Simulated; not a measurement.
# BiSb: the cost of one run

Program: an electronic-structure code. Level of theory: DFT r2SCAN, scalar-relativistic, plane waves, PAW. These are calculated values, not measurements.

The COD entry's cell or inner coordinates are ideal or old and differ from later refinements, so a difference from it is no clean test against experiment.

1 further run of the same task is left out (set aside as unsound or not needed). Runs told in other sessions of the task aren't counted.

### 1 The structure to begin with

It takes space group Fm-3m (No. 225, cubic). The conventional cell has a = 6.209 Å, b = 6.209 Å, c = 6.209 Å, α = 90.00°, β = 90.00°, γ = 90.00°. Y (site symmetry m-3m) has 6 Sb at 3.10 Å in its first shell of neighbours. Sb (site symmetry m-3m) has 6 Y at 3.10 Å in its first shell of neighbours.

Structure file:

```
CELL_PARAMETERS angstrom
0.00000 3.10469 3.10469
3.10469 0.00000 3.10469
3.10469 3.10469 0.00000
ATOMIC_POSITIONS crystal
Y 0.50000 0.50000 0.50000
Sb 0.00000 0.00000 0.00000
```

It is the result of an earlier relaxation at this level (volume 29.93 Å³/atom; gap on the mesh: none (metal)).

### 2 Swap Y → Bi

The start of BiSb: fractional positions of relaxed YSb, cell scaled by 0.910, a guess from tabulated radii.

### 3 A first look at the start (BiSb)

The input, input.yaml:

```yaml
crystal:
  lattice:
    - [0.0, 2.8262541389, 2.8262541389]
    - [2.8262541389, 0.0, 2.8262541389]
    - [2.8262541389, 2.8262541389, 0.0]
  atoms:
    - { symbol: Bi, position: [0.5, 0.5, 0.5] }
    - { symbol: Sb, position: [0.0, 0.0, 0.0] }
basis:
  ecutwfc: 500
kpoints:
  mp_grid: { grid: [6, 6, 6] }
hamiltonian:
  xc: r2scan
scf:
  occupations: { method: gaussian, width: 0.1 }
output:
  forces: true
  stress: true
  eigenvalues: true
```

On the command line:

```sh
dft run input.yaml --threads 1 --pin off --max-ram 2560MiB --backend cpu --events-out ev --progress --plain --runs-dir out
```

What time and memory should one allow on 1 thread of Arm Neoverse V2, shared host?

About 2.2 s, with a peak of 0.41 GiB.
